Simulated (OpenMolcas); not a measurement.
**C9H18 (cyclohexane, 1,3,5-trimethyl-, (1α,3α,5β)-): FNO-MP2/ANO-XS-VDZP (DKH2, RICD fitting, virtual fraction 0.4)**

What is the energy change on altering one bond length of C9H18 (cyclohexane, 1,3,5-trimethyl-, (1α,3α,5β)-) at FNO-MP2/ANO-XS-VDZP (DKH2, RICD fitting, virtual fraction 0.4)? 

The results are computed with OpenMolcas 26.06.

## (1) Starting point

C9H18 has 27 atoms, charge 0, and is taken as a singlet. As SMILES, `C[C@H]1C[C@H](C)C[C@@H](C)C1`. The coordinates come from a GFN2-xTB relaxation. This is one conformer, not always the lowest.

Some bond lengths: C1–C2 1.527 Å, C2–C3 1.529 Å, C3–C4 1.532 Å, C4–C5 1.528 Å, C4–C6 1.532 Å, C6–C7 1.529 Å, C7–C8 1.527 Å, C2–C9 1.528 Å, C7–C9 1.528 Å, C1–H10 1.088 Å, C1–H11 1.088 Å, C1–H12 1.088 Å, C2–H13 1.095 Å, C3–H14 1.093 Å, C3–H15 1.092 Å, C4–H16 1.098 Å. Some angles: C1–C2–C3 110.5°, C1–C2–C9 110.8°, C3–C2–C9 109.6°, C2–C3–C4 112.9°, C3–C4–C5 112.2°, C3–C4–C6 110.0°, C5–C4–C6 112.1°, C4–C6–C7 112.9°, C6–C7–C8 110.5°, C6–C7–C9 109.7°.

## (2) The energy at FNO-MP2/ANO-XS-VDZP (DKH2, RICD fitting, virtual fraction 0.4)

geom.xyz

```xyz
27

C      2.547560     0.977590     0.835140
C      1.232180     0.240500     0.596310
C      0.065120     1.018280     1.205430
C     -1.290010     0.346670     0.961520
C     -1.461630    -0.923540     1.793000
C     -1.482810     0.086150    -0.535730
C     -0.325860    -0.697780    -1.156180
C     -0.554240    -0.891480    -2.653450
C      0.989080     0.036730    -0.898750
H      2.521800     1.962020     0.371670
H      2.727780     1.105830     1.900250
H      3.380820     0.421740     0.410470
H      1.298330    -0.740530     1.077730
H      0.046270     2.016740     0.760570
H      0.224270     1.138600     2.279530
H     -2.071450     1.048140     1.280890
H     -0.720140    -1.673980     1.536070
H     -2.448790    -1.350200     1.627440
H     -1.362040    -0.695740     2.852200
H     -1.564520     1.046830    -1.051080
H     -2.419190    -0.454040    -0.693870
H     -0.272370    -1.686280    -0.688770
H     -0.606740     0.071300    -3.158100
H     -1.486150    -1.423140    -2.833090
H      0.258500    -1.464740    -3.094040
H      1.817610    -0.527660    -1.333250
H      0.956630     1.012000    -1.391910
```

job.inp

```
&GATEWAY
 Coord=geom.xyz
 Basis=ANO-XS-VDZP
 Group=NoSym
 RICD

&SEWARD
 Relativistic=R02E00

&SCF
 PrOrbitals=0

&MBPT2
 FNOMP2=0.4
 DoMP2
 Frozen=9
```

Run with:

```bash
$ export MOLCAS_MEM=1860
$ pymolcas job.inp > job.log
```

Log:

```text
--- Start Module: gateway ---
[...]
--- Stop Module: gateway /rc=_RC_ALL_IS_WELL_ ---
[...]
      Basis functions          216
[...]
--- Start Module: scf ---
[...]
       Convergence after  10 Iterations
[...]
::    Total SCF energy                               -351.4559365342
[...]
      Total spin, S                                     0.0000000000
[...]
      Total electronic charge=   72.000000
      Total            charge=   -0.000000
[...]
      Dipole Moment (debye):
      Origin of the operator (angstrom)=   -0.0245    0.0168    0.0128
                   X= -5.9830E-02               Y= -6.6913E-02               Z=  8.9517E-02           Total=  1.2677E-01
      Quadrupole Moment (debye*angstrom):
[...]
--- Stop Module: scf /rc=_RC_ALL_IS_WELL_ ---
[...]
--- Start Module: mbpt2 ---
[...]
WARNING!
Default frozen orbitals as non valence orbitals is overwritten by user input.
Default values:   9
[...]
       Reference weight ( Cref**2 )         =        0.73081
::    Total MBPT2 energy                             -352.4819123513
[...]
--- Stop Module: mbpt2 /rc=_RC_ALL_IS_WELL_ ---
[...]
```

Wall time 42 s (1 thread of AMD EPYC 7R43 (Zen 3), shared host); peak memory 0.22 GiB.

## (3) The distorted shape

geom.xyz

```xyz
27

C      2.542212     1.076423     0.788407
C      1.226832     0.339333     0.549577
C      0.059772     1.117113     1.158697
C     -1.295358     0.445503     0.914787
C     -1.466978    -0.824707     1.746267
C     -1.488158     0.184983    -0.582463
C     -0.331208    -0.598947    -1.202913
C     -0.559588    -0.792647    -2.700183
C      0.983732     0.135563    -0.945483
H      2.516452     2.060853     0.324937
H      2.722432     1.204663     1.853517
H      3.375472     0.520573     0.363737
H      1.292982    -0.641697     1.030997
H      0.040922     2.115573     0.713837
H      0.218922     1.237433     2.232797
H     -2.076798     1.146973     1.234157
H     -0.725488    -1.575147     1.489337
H     -2.454138    -1.251367     1.580707
H     -1.367388    -0.596907     2.805467
H     -1.569868     1.145663    -1.097813
H     -2.424538    -0.355207    -0.740603
H     -0.272370    -1.686280    -0.688770
H     -0.612088     0.170133    -3.204833
H     -1.491498    -1.324307    -2.879823
H      0.253152    -1.365907    -3.140773
H      1.812262    -0.428827    -1.379983
H      0.951282     1.110833    -1.438643
```

job.input

```
&gateway
coord=geom.xyz
basis=ANO-XS-VDZP
group=NoSym
ricd
&seward
relativistic=R02E00
&scf
prorbitals=0
&mbpt2
fnomp2=0.4
domp2
frozen=9
```

Run with:

```bash
$ export MOLCAS_MEM=1860
$ pymolcas job.input > job.log
```

Log:

```text
--- Start Module: gateway ---
[...]
--- Stop Module: gateway /rc=_RC_ALL_IS_WELL_ ---
[...]
      Basis functions          216
[...]
--- Start Module: scf ---
[...]
       Convergence after  10 Iterations
[...]
::    Total SCF energy                               -351.4490811471
[...]
      Total spin, S                                     0.0000000000
[...]
      Total electronic charge=   72.000000
      Total            charge=   -0.000000
[...]
      Dipole Moment (debye):
      Origin of the operator (angstrom)=   -0.0298    0.1149   -0.0335
                   X= -6.1321E-02               Y=  4.9060E-02               Z=  3.1198E-02           Total=  8.4501E-02
      Quadrupole Moment (debye*angstrom):
[...]
--- Stop Module: scf /rc=_RC_ALL_IS_WELL_ ---
[...]
--- Start Module: mbpt2 ---
[...]
WARNING!
Default frozen orbitals as non valence orbitals is overwritten by user input.
Default values:   9
[...]
       Reference weight ( Cref**2 )         =        0.73045
::    Total MBPT2 energy                             -352.4735440161
[...]
--- Stop Module: mbpt2 /rc=_RC_ALL_IS_WELL_ ---
[...]
```

It took 40 s on 1 thread of AMD EPYC 7R43 (Zen 3), shared host; peak memory 0.22 GiB.

## (4) What came out

Level: FNO-MP2/ANO-XS-VDZP (DKH2, RICD fitting, virtual fraction 0.4), 9 core orbitals frozen.

| quantity | value |
| --- | --- |
| first shape: total energy | -352.48191 Eh |
| first shape: dipole moment (mean-field density) | 0.13 D |
| first shape: HOMO energy (Hartree–Fock orbitals) | -11.19 eV |
| first shape: LUMO energy (Hartree–Fock orbitals) | 5.51 eV |
| first shape: HOMO–LUMO gap (Hartree–Fock orbitals) | 16.70 eV |
| first shape: correlation energy (9 core orbitals frozen) | -1026.0 mEh |
| distorted shape: total energy | -352.47354 Eh |
| distorted shape: dipole moment (mean-field density) | 0.08 D |
| distorted shape: HOMO energy (Hartree–Fock orbitals) | -11.20 eV |
| distorted shape: LUMO energy (Hartree–Fock orbitals) | 5.50 eV |
| distorted shape: HOMO–LUMO gap (Hartree–Fock orbitals) | 16.71 eV |
| distorted shape: correlation energy (9 core orbitals frozen) | -1024.5 mEh |
| energy change with the C7–H22 bond stretched from 1.095 to 1.204 Å | 0.228 eV |

With the C7–H22 bond stretched from 1.095 to 1.204 Å the energy rises by 0.23 eV (5.3 kcal/mol). The first shape isn't relaxed at this level, so the change isn't measured from a minimum. Mulliken charges (distorted shape) of the mean-field density run from -0.45 on C5 to +0.16 on H17.
